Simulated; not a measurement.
# Li on EuF2 (111), part 2 of 4

The task, for EuF2: prepare the clean (111) slab, then find where and how strongly Li adsorbs.

DFT PBE+U, scalar-relativistic, plane waves, PAW. The steps go on from the part before.

**5. Relaxing the clean slab**

The input, input.yaml:

```yaml
crystal:
  lattice:
    - [4.1764826014, 0.0, 0.0]
    - [-2.0882413007, 3.6169400313, 0.0]
    - [0.0, 0.0, 25.5252094109]
  atoms:
    - { symbol: F, position: [0.0, 0.0, 0.333004124] }
    - { symbol: Eu, position: [0.6666666667, 0.3333333333, 0.3664032992], spin: 7.47 }
    - { symbol: F, position: [0.3333333333, 0.6666666667, 0.3998024744] }
    - { symbol: F, position: [0.6666666667, 0.3333333333, 0.4666008248] }
    - { symbol: Eu, position: [0.3333333333, 0.6666666667, 0.5], spin: 7.47 }
    - { symbol: F, position: [0.0, 0.0, 0.5333991752] }
    - { symbol: F, position: [0.3333333333, 0.6666666667, 0.6001975256] }
    - { symbol: Eu, position: [0.0, 0.0, 0.6335967008], spin: 7.47 }
    - { symbol: F, position: [0.6666666667, 0.3333333333, 0.666995876] }
basis:
  ecutwfc: 420
kpoints:
  mp_grid: { grid: [9, 9, 1] }
hamiltonian:
  xc: pbe
  hubbard: { sites: [{ species: Eu, l: f, u_eff: 6.0 }] }
scf:
  occupations: { method: gaussian, width: 0.05 }
  lower_state_search: "off"
output:
  forces: true
  eigenvalues: true
  populations: true
magnetization:
  spin_polarized: true
relax:
  adjacent_minimum: "off"
  f_tol: 0.03
  max_steps: 70
  constraints: [{ sites: [0, 1, 2, 3] }]
efield:
  axis: 3
  dipole_correction: true
  ramp_width: 0.04
```

Launch:

```bash
$ dft run input.yaml --threads 4 --pin off --max-ram 10240MiB --backend cpu --events-out ev --progress --plain --runs-dir out
```

Log:

```text
Warning: RAYON_NUM_THREADS=4 ignored (pool sized by the plan → 4); use --threads N
F: projections on atomic orbitals take those of the free atom [He] 2s2 2p5, of charge +0.00 (hamiltonian.pseudopotentials.projection_atoms); the dataset's partial waves leave at most 1.6e-8 of an orbital's norm unspanned inside its sphere
Eu: projections on atomic orbitals take those of the free atom [Kr 4d10] 4f7 5s2 5p6 5d0 6s2, of charge +0.00 (hamiltonian.pseudopotentials.projection_atoms); the dataset's partial waves leave at most 1.0e-3 of an orbital's norm unspanned inside its sphere
Engine: dft, x86_64-unknown-linux-gnu
Pseudopotentials: kind: paw
Pseudopotential: F, paw, valence charge 7, recommended cutoff 420 eV (normal), F.paw
Pseudopotential: Eu, paw, valence charge 17, recommended cutoff 420 eV (normal), Eu.paw
Functional definition: PBE
  parameter kappa = 0.804
  parameter beta = 0.06672455060314922
  exchange = pbe_x(kappa = kappa, mu = beta*pi^2/3)
  correlation = pbe_c(beta = beta)
Crystal: 9 atoms, lattice volume = 385.586 Å³
Basis set: ecut = 420 eV, 7423 PW (Γ), exchange–correlation on 60×60×360 points (8 copies of the dense FFT grid, shifted against one another)
Bands: 70, of which v1, the nominal top of the filled ones, is band 47 counted from 1 (46 counted from 0)
Symmetry: 6 space group operations
k-points: 12 of 81 (time reversal used)
Non-local potential: F, projectors of the file, l = 0: 2, l = 1: 2, l = 2: 1
Non-local potential: Eu, projectors of the file, l = 0: 3, l = 1: 2, l = 2: 2, l = 3: 3
PAW form: soft (Blöchl's): semilocal exchange-correlation on the pseudo side does not see the compensation charge
PAW one-centre angular grid: F, 110 points (default); XC on 64 Gauss nodes
PAW one-centre angular grid: Eu, 590 points (default); XC on 64 Gauss nodes
Initial density: superposition of atomic densities (neutral atoms: chi_scale 0, normalization atom)
Starting moments: Σ|m| = 22.41 μB on 3 of 9 sites
Initial wavefunctions: pseudopotential atomic-orbital guess
Functional: x = pbe(κ = 0.804, μ = 0.2195149727645171), c = pbe(β = 0.06672455060314922)
SCF iter   1: F=—  HF=-31164.199162 eV  |F-HF|=—  |Δ(HF+E_count)|=         —  Δρ=1.79e-1 (↑1.79e-1 ↓1.34e-1)  dr2=2.10e1  dr2_m=8.28e1  M=21.000 μB ∫|m|=21.472 μB  β_m=1.00  ethr=3.10e-3  p=0.000 e·Å  D=1.79e-13 V/Å  ΔV_dip=-0.00 eV  dr2_dipole=3.23e-9  V_vac-E_F(+/−)=8.34/8.34 eV  ⟨swp⟩=6.0  Hψ=6639  notcnv=0
efield: sawtooth ramp at fractional position 0.9800 (placed from the atoms, in the widest stretch of the axis that holds none; the zero of the levels goes with the place), width 0.0400; the density the first Hamiltonian is built on has a dipole p = 0.000 e·Å; the dipole correction subtracts the counter field D = 1.79e-13 V/Å, which shifts the + side's vacuum level by -0.00 eV against the − side's; the planar-averaged density in the ramp window peaks in size at 3.9e-7 e/Å³
preconditioner: auto → Resta (q_TF=auto, 2.153 Å⁻¹)  ε∞=2.2  [insulator: Δε(μ)=4.956 eV  Ē_g=16.219 eV  σ=0.050 eV  W_gap=1.00  n_scr=82 (ndim 8)  ℏωp=17.6 eV  f_vac=0.554  D(μ)=0.00/eV (n_scr^D=0)  ε∞_Penn≈2.2  vacuum switching on, ρ_ref=1.9e-2 e/Å³]
spin=Collinear: Resta preconditioning applied to the charge; magnetization (m = ρ↑ − ρ↓) channel mixes plain (no charge-response kernel on spin).
SCF iter   2: F=—  HF=-31142.733951 eV  |F-HF|=—  |Δ(HF+E_count)|=    2.15e1  Δρ=3.32e-2 (↑3.32e-2 ↓1.58e-2)  dr2=3.86e0  dr2_m=1.63e0  M=21.000 μB ∫|m|=21.282 μB  β_m=1.00  ethr=3.10e-3  p=0.000 e·Å  D=9.16e-6 V/Å  ΔV_dip=-0.00 eV  dr2_dipole=6.94e-10  V_vac-E_F(+/−)=6.21/6.21 eV  ⟨swp⟩=4.3  Hψ=4422  notcnv=0  defer=216  κ⁻¹=1.0e0(r=1)
SCF iter   3: F=—  HF=-31149.783600 eV  |F-HF|=—  |Δ(HF+E_count)|=    7.05e0  Δρ=1.03e-2 (↑1.03e-2 ↓7.57e-3)  dr2=7.85e-1  dr2_m=4.30e-2  M=21.000 μB ∫|m|=21.222 μB  β_m=1.00  ethr=3.10e-3  p=0.000 e·Å  D=3.22e-6 V/Å  ΔV_dip=-0.00 eV  dr2_dipole=3.36e-11  V_vac-E_F(+/−)=4.64/4.64 eV  ⟨swp⟩=6.5  Hψ=4695  notcnv=0  defer=237  κ⁻¹=1.1e-2(r=2)
SCF iter   4: F=—  HF=-31156.800029 eV  |F-HF|=—  |Δ(HF+E_count)|=    7.02e0  Δρ=4.12e-3 (↑4.12e-3 ↓2.09e-3)  dr2=2.93e-2  dr2_m=2.90e-2  M=21.000 μB ∫|m|=21.212 μB  β_m=0.30  ethr=8.45e-4  p=-0.000 e·Å  D=-8.28e-7 V/Å  ΔV_dip=0.00 eV  dr2_dipole=1.26e-11  V_vac-E_F(+/−)=3.12/3.12 eV  ⟨swp⟩=7.3  Hψ=5391  notcnv=0  defer=249  κ⁻¹=3.3e-3(r=3)
SCF iter   5: F=—  HF=-31161.817760 eV  |F-HF|=—  |Δ(HF+E_count)|=    5.02e0  Δρ=3.39e-3 (↑2.80e-3 ↓3.39e-3)  dr2=9.33e-3  dr2_m=3.11e-2  M=21.000 μB ∫|m|=21.201 μB  β_m=1.20  ethr=3.15e-5  p=-0.000 e·Å  D=-6.32e-7 V/Å  ΔV_dip=0.00 eV  dr2_dipole=4.61e-12  V_vac-E_F(+/−)=3.13/3.13 eV  ⟨swp⟩=4.0  Hψ=3638  notcnv=0  defer=243
Mixer restart at iter 5: flushing history
spin-set hold released at iteration 5 (site moments contracting): the magnetisation degrees of freedom join the quasi-Newton model from the next iteration; the mixer history was flushed
SCF iter   6: F=—  HF=-31164.006772 eV  |F-HF|=—  |Δ(HF+E_count)|=    2.19e0  Δρ=1.34e-3 (↑6.42e-4 ↓1.34e-3)  dr2=8.77e-3  dr2_m=1.19e-3  M=21.000 μB ∫|m|=21.199 μB  β_m=1.20  ethr=1.00e-5  p=-0.000 e·Å  D=-3.38e-7 V/Å  ΔV_dip=0.00 eV  dr2_dipole=2.01e-12  V_vac-E_F(+/−)=3.17/3.17 eV  ⟨swp⟩=3.7  Hψ=3764  notcnv=0  defer=238  κ⁻¹=1.0e0(r=1)
SCF iter   7: F=—  HF=-31165.184162 eV  |F-HF|=—  |Δ(HF+E_count)|=    1.18e0  Δρ=1.10e-3 (↑4.35e-4 ↓1.10e-3)  dr2=4.69e-3  dr2_m=9.54e-4  M=21.000 μB ∫|m|=21.193 μB  β_m=1.20  ethr=9.43e-6  p=-0.000 e·Å  D=-1.03e-7 V/Å  ΔV_dip=0.00 eV  dr2_dipole=2.87e-13  V_vac-E_F(+/−)=3.17/3.17 eV  ⟨swp⟩=3.5  Hψ=3522  notcnv=0  defer=236  κ⁻¹=3.9e-2(r=2)
SCF iter   8: F=—  HF=-31165.875319 eV  |F-HF|=—  |Δ(HF+E_count)|=   6.91e-1  Δρ=4.31e-4 (↑1.55e-4 ↓4.31e-4)  dr2=8.24e-4  dr2_m=1.38e-4  M=21.000 μB ∫|m|=21.182 μB  β_m=1.20  ethr=5.04e-6  p=0.000 e·Å  D=2.12e-7 V/Å  ΔV_dip=-0.00 eV  dr2_dipole=4.12e-13  V_vac-E_F(+/−)=3.14/3.14 eV  ⟨swp⟩=4.8  Hψ=4170  notcnv=0  defer=240  κ⁻¹=1.3e-2(r=3)
SCF iter   9: F=—  HF=-31165.897208 eV  |F-HF|=—  |Δ(HF+E_count)|=   2.19e-2  Δρ=1.48e-4 (↑1.06e-4 ↓1.48e-4)  dr2=2.08e-4  dr2_m=4.60e-6  M=21.000 μB ∫|m|=21.183 μB  β_m=1.20  ethr=8.85e-7  p=0.000 e·Å  D=1.18e-7 V/Å  ΔV_dip=-0.00 eV  dr2_dipole=8.76e-14  V_vac-E_F(+/−)=3.14/3.14 eV  ⟨swp⟩=3.1  Hψ=3361  notcnv=0  defer=235  κ⁻¹=7.2e-4(r=4)
SCF iter  10: F=—  HF=-31165.896053 eV  |F-HF|=—  |Δ(HF+E_count)|=   1.15e-3  Δρ=4.82e-5 (↑4.82e-5 ↓4.41e-5)  dr2=2.26e-5  dr2_m=3.87e-7  M=21.000 μB ∫|m|=21.182 μB  β_m=1.20  ethr=2.23e-7  p=0.000 e·Å  D=8.94e-9 V/Å  ΔV_dip=-0.00 eV  dr2_dipole=1.92e-15  V_vac-E_F(+/−)=3.13/3.13 eV  ⟨swp⟩=2.3  Hψ=2591  notcnv=0  defer=235  κ⁻¹=7.5e-5(r=5)
SCF iter  11: F=—  HF=-31165.896668 eV  |F-HF|=—  |Δ(HF+E_count)|=   6.15e-4  Δρ=3.25e-5 (↑1.08e-5 ↓3.25e-5)  dr2=3.71e-6  dr2_m=7.03e-7  M=21.000 μB ∫|m|=21.182 μB  β_m=1.20  ethr=2.42e-8  p=0.000 e·Å  D=8.49e-9 V/Å  ΔV_dip=-0.00 eV  dr2_dipole=3.24e-18  V_vac-E_F(+/−)=3.13/3.13 eV  ⟨swp⟩=36.6  Hψ=17326  notcnv=0  κ⁻¹=6.7e-5(r=6)
SCF iter  12: F=—  HF=-31165.896956 eV  |F-HF|=—  |Δ(HF+E_count)|=   2.88e-4  Δρ=1.28e-5 (↑7.89e-6 ↓1.28e-5)  dr2=3.25e-7  dr2_m=1.39e-7  M=21.000 μB ∫|m|=21.182 μB  β_m=1.20  ethr=3.99e-9  p=0.000 e·Å  D=5.77e-9 V/Å  ΔV_dip=-0.00 eV  dr2_dipole=1.64e-16  V_vac-E_F(+/−)=3.13/3.13 eV  ⟨swp⟩=12.7  Hψ=7727  notcnv=0  κ⁻¹=6.0e-6(r=7)
SCF iter  13: F=-31165.896997 eV  HF=-31165.896985 eV  |F-HF|=1.14e-5  |Δ(HF+E_count)|=   2.96e-5  Δρ=4.09e-6 (↑3.81e-6 ↓4.09e-6)  dr2=7.65e-8  dr2_m=3.09e-9  M=21.000 μB ∫|m|=21.182 μB  ethr=3.49e-10  p=0.000 e·Å  D=3.17e-9 V/Å  ΔV_dip=-0.00 eV  dr2_dipole=8.84e-17  V_vac-E_F(+/−)=3.13/3.13 eV  ⟨swp⟩=11.1  Hψ=6903  notcnv=0
SCF 1 converged in 13 iterations: F = -31165.896997 eV  dr2 = 7.65e-8
relax step   1: F+E_penalty+E_count = -31165.89699678 eV  Δ(F+E_penalty+E_count) = +0.000e0 eV  max|allowed force component| = 1.125e-1 eV/Å  Δτ_max = 0.0000 Å  (13 SCF iters, dr2 threshold 2.25e-5 eV, accepted)
[... 17 lines left out ...]
relax step   2: F+E_penalty+E_count = -31165.89504179 eV  Δ(F+E_penalty+E_count) = +1.955e-3 eV  max|allowed force component| = 2.738e-1 eV/Å  Δτ_max = 0.1045 Å  (9 SCF iters, rejected (line search))
[... 13 lines left out ...]
relax step   3: F+E_penalty+E_count = -31165.90202668 eV  Δ(F+E_penalty+E_count) = -5.030e-3 eV  max|allowed force component| = 1.429e-2 eV/Å  Δτ_max = 0.0505 Å  (9 SCF iters, accepted)
SCF converged after 9 iterations
Stability not checked: this state was not tested for a lower state beside it, because the mixer in use, unlike msr1, does not test its closes by its own steps (another_mixer; see scf.mixing.algorithm and scf.lower_state_search)
Magnetization: 21.0000 μB (57.0000 up, 36.0000 down)
Absolute magnetization: 21.1819 μB (∫|ρ↑−ρ↓|, with the PAW one-centre terms)
Spin contamination: 0.0158 ħ² per cell (⟨S²⟩ above its minimum at these occupations)
Per-site moments (μB) at R_I (Å): [(-0.008967035745559026, 1.0549946646041444), (6.788111566440806, 1.0549946646041444), (-0.005247580543384974, 1.0549946646041444), (-0.006519665432974527, 1.0549946646500306), (6.7773492494157175, 1.0439705467036515), (-0.007291805588287497, 1.0420583459669739), (-0.005814622211461699, 1.0439705467036515), (6.77579424898047, 1.0420583459669739), (-0.008904167540523684, 1.0498417149438601)]
Free energy (F): -31165.902027 eV
Harris-Foulkes:  -31165.902027 eV  (|F-HF|=1.83e-8)
Internal energy: -31165.902027 eV  (E = F + TS)
E sigma→0 (E₀):  -31165.902027 eV
Fermi energy:    1.919151 eV
Dipole field:    D = 0.006954 V/Å  (p = 0.014819 e·Å, saw-weighted, corrected)
Work function:   Φ+ = 2.9652 eV   Φ− = 3.1427 eV
Levels:          The Fermi level and band energies are counted from a zero that moves with the ramp; work functions are not
--- Per-component energies (eV) ---
  E_band       = -898.562850
  E_kinetic    = 2283.294782
  E_local      = -91949.778971  (includes V_loc(G=0)·N_el)
  E_nonlocal   = 1896.216234
  E_hartree    = 44620.950295
  E_xc         = -1008.542081
  E_vxc        = -1219.503691  (∫ρ·V_xc dr)
  E_hubbard    = 0.215041  (on-site DFT+U / exact-exchange correction)
  E_vhub       = -62.661118  (the Hubbard potential's part of the band-sum identity)
  E_paw        = -20385.344007  (= ΣΔE_a)
  E_vpaw       = -1088.046533  (= ΣTr[D̂ρ^β])
  E_aug_tail   = 0.012327  (compensation charges beyond the density's cutoff)
  E_efield     = 0.000052  (sawtooth field / dipole correction)
  E_vefield    = 0.004247  (∫n·V_field dr)
  E_ewald      = 33377.074302
  E_smearing   = -0.000000  (= −TS)
  E_closure    = -0.000000  (closes the sum)
  Σ components = -31165.902027   (vs F -31165.902027, Δ=0.00e0)
--- Forces (eV/Å), atoms counted from 1 ---
  atom   1  F     -0.00000000     0.00000000     0.11252344
  atom   2  Eu     0.00000000    -0.00000000    -0.07775744
  atom   3  F      0.00000000    -0.00000000     0.08486330
  atom   4  F      0.00000000     0.00000000    -0.09400262
  atom   5  Eu     0.00000000    -0.00000000    -0.00292160
  atom   6  F      0.00000000    -0.00000000     0.00751293
  atom   7  F      0.00000000     0.00000000    -0.01429280
  atom   8  Eu     0.00000000     0.00000000    -0.01116152
  atom   9  F     -0.00000000    -0.00000000    -0.00479596
  max |Σ_I F_I| component: 3.23e-5 eV/Å
--- Band table (eV; the first three rows and the last of 24) ---
  k-point 0 ↑: bands = ["-38.3912", "-38.3785", "-38.2781", "-22.5237", "-22.5124", "-22.1919", "-22.1358", "-21.6382", "-21.5470", "-17.2381", "-17.2160", "-17.1906", "-17.1906", "-17.1780", "-17.1780", "-17.1341", "-17.1341", "-16.9784", "-4.6868", "-4.6868", "-4.6091", "-4.3055", "-4.3055", "-4.1736", "-4.1736", "-4.1701", "-3.9057", "-3.5917", "-3.5549", "-3.5549", "-3.1513", "-3.1087", "-3.1087", "-3.0652", "-3.0580", "-3.0580", "0.2305", "0.2687", "0.2705", "0.2705", "0.2839", "0.2839", "0.3752", "0.3888", "0.4167", "0.4167", "0.4443", "0.4443", "0.4470", "0.4560", "0.4715", "0.4715", "0.4822", "0.4984", "0.5454", "0.5454", "0.5756", "3.1789", "3.5348", "4.4047", "5.1224", "5.2634", "6.0147", "6.0147", "6.0377", "6.0482", "6.0482", "6.1106", "6.1106", "6.1423"]
[... 3 lines left out ...]
Occupation matrices written to <dir>
--- Relaxed structure (3 steps of the walk, 2 accepted, 0 SCFs on fresh bases) ---
  F+E_penalty+E_count = -31165.90202668 eV   max|allowed force component| = 1.429e-2 eV/Å
  atoms:
    - { symbol: F, position: [0.0, 0.0, 0.33300412399999996] }
    - { symbol: Eu, position: [0.6666666666666666, 0.33333333333333326, 0.3664032992] }
    - { symbol: F, position: [0.33333333333333326, 0.6666666666666665, 0.3998024744] }
    - { symbol: F, position: [0.6666666666666666, 0.33333333333333326, 0.4666008248] }
    - { symbol: Eu, position: [0.33333333333333326, 0.6666666666666665, 0.5000332423379754] }
    - { symbol: F, position: [-2.8398663735675326e-34, -5.679732747135065e-34, 0.5341463366270478] }
    - { symbol: F, position: [0.33333333333333326, 0.6666666666666665, 0.5991837585291495] }
    - { symbol: Eu, position: [7.099665933918832e-35, 1.4199331867837663e-34, 0.6331152426274925] }
    - { symbol: F, position: [0.6666666666666666, 0.33333333333333326, 0.6650162046449475] }
--- Löwdin populations: 9 sites ---
  site symbol       q [e]    m [muB]
     0      F      7.4911    -0.0102
     1     Eu     16.0169     7.0130
     2      F      7.4344    -0.0071
     3      F      7.4316    -0.0092
     4     Eu     16.1031     7.0105
     5      F      7.4300    -0.0092
     6      F      7.4329    -0.0070
     7     Eu     16.0238     7.0128
     8      F      7.4869    -0.0100
  spilling = 0.001604 (of n_electrons = 93.000000)
```

Wall time 2.2 min (4 threads of Intel Xeon at 2.50GHz (Skylake/Cascade Lake), shared host); peak memory 1.3 GiB.

Step by step:

```
step  energy from step 1 (eV/cell)  largest force component (eV/Å)
   1                        0.0000                          0.1125
   2                        0.0020                          0.2738
   3                       -0.0050                          0.0143
```

Step 1 is the start. Step 2 was tried and not accepted.

A dipole layer in the vacuum cancels the field that periodic copies would set up if the slab's two faces differ.

Atoms 1, 2, 3, 4, counted from 1, stay fixed.

Read from this run: gap on the mesh 2.52 eV; ionisation potential 4.23 eV (top face), 4.40 eV (bottom face); electron affinity 1.71 eV (top face), 1.88 eV (bottom face); dipole along +c 0.015 e·Å per cell.

Plane-averaged electrostatic potential energy of an electron across the slab, counted from the valence-band top:

z (Å), V (eV) and a bar:
```
     2.55       4.40 ##############################
     2.84       4.40 ##############################
     3.40       4.40 ##############################
     3.69       4.40 ##############################
     4.25       4.40 ##############################
     4.54       4.40 ##############################
     5.11       4.40 ##############################
     5.39       4.40 ##############################
     5.96       4.40 ##############################
     6.24       4.40 ##############################
     6.81       4.36 ##############################
     7.09       4.29 ##############################
     7.66       3.70 ############################
     7.94       2.04 ########################
     8.51      -4.09 ########
     8.79      -6.39 ###
     9.36      -7.41 
     9.64      -7.20 #
     9.93      -6.45 ##
    10.49      -1.17 ################
    10.78       1.91 ########################
    11.34       1.83 #######################
    11.63      -1.28 ################
    12.20      -6.60 ##
    12.48      -7.37 
    13.05      -7.24 
    13.33      -6.48 ##
    13.90      -1.36 ###############
    14.18       1.72 #######################
    14.75       1.74 #######################
    15.03      -1.33 ###############
    15.60      -6.40 ###
    15.88      -7.08 #
    16.17      -7.41 
    16.73      -6.57 ##
    17.02      -4.01 #########
    17.58       2.32 #########################
    17.87       3.60 ############################
    18.43       4.12 #############################
    18.72       4.18 #############################
    19.29       4.22 ##############################
    19.57       4.22 ##############################
    20.14       4.22 ##############################
    20.42       4.22 ##############################
    20.99       4.23 ##############################
    21.27       4.23 ##############################
    21.84       4.23 ##############################
    22.12       4.23 ##############################
    22.69       4.23 ##############################
    22.97       4.23 ##############################
```

Per atom:

| atom | moment in the atom's sphere (μB) | Löwdin electrons |
| --- | --- | --- |
| F1 | -0.01 | 7.49 |
| Eu2 | 6.79 | 16.02 |
| F3 | -0.01 | 7.43 |
| F4 | -0.01 | 7.43 |
| Eu5 | 6.78 | 16.10 |
| F6 | -0.01 | 7.43 |
| F7 | -0.01 | 7.43 |
| Eu8 | 6.78 | 16.02 |
| F9 | -0.01 | 7.49 |

(Continued in part 3 of 4.)
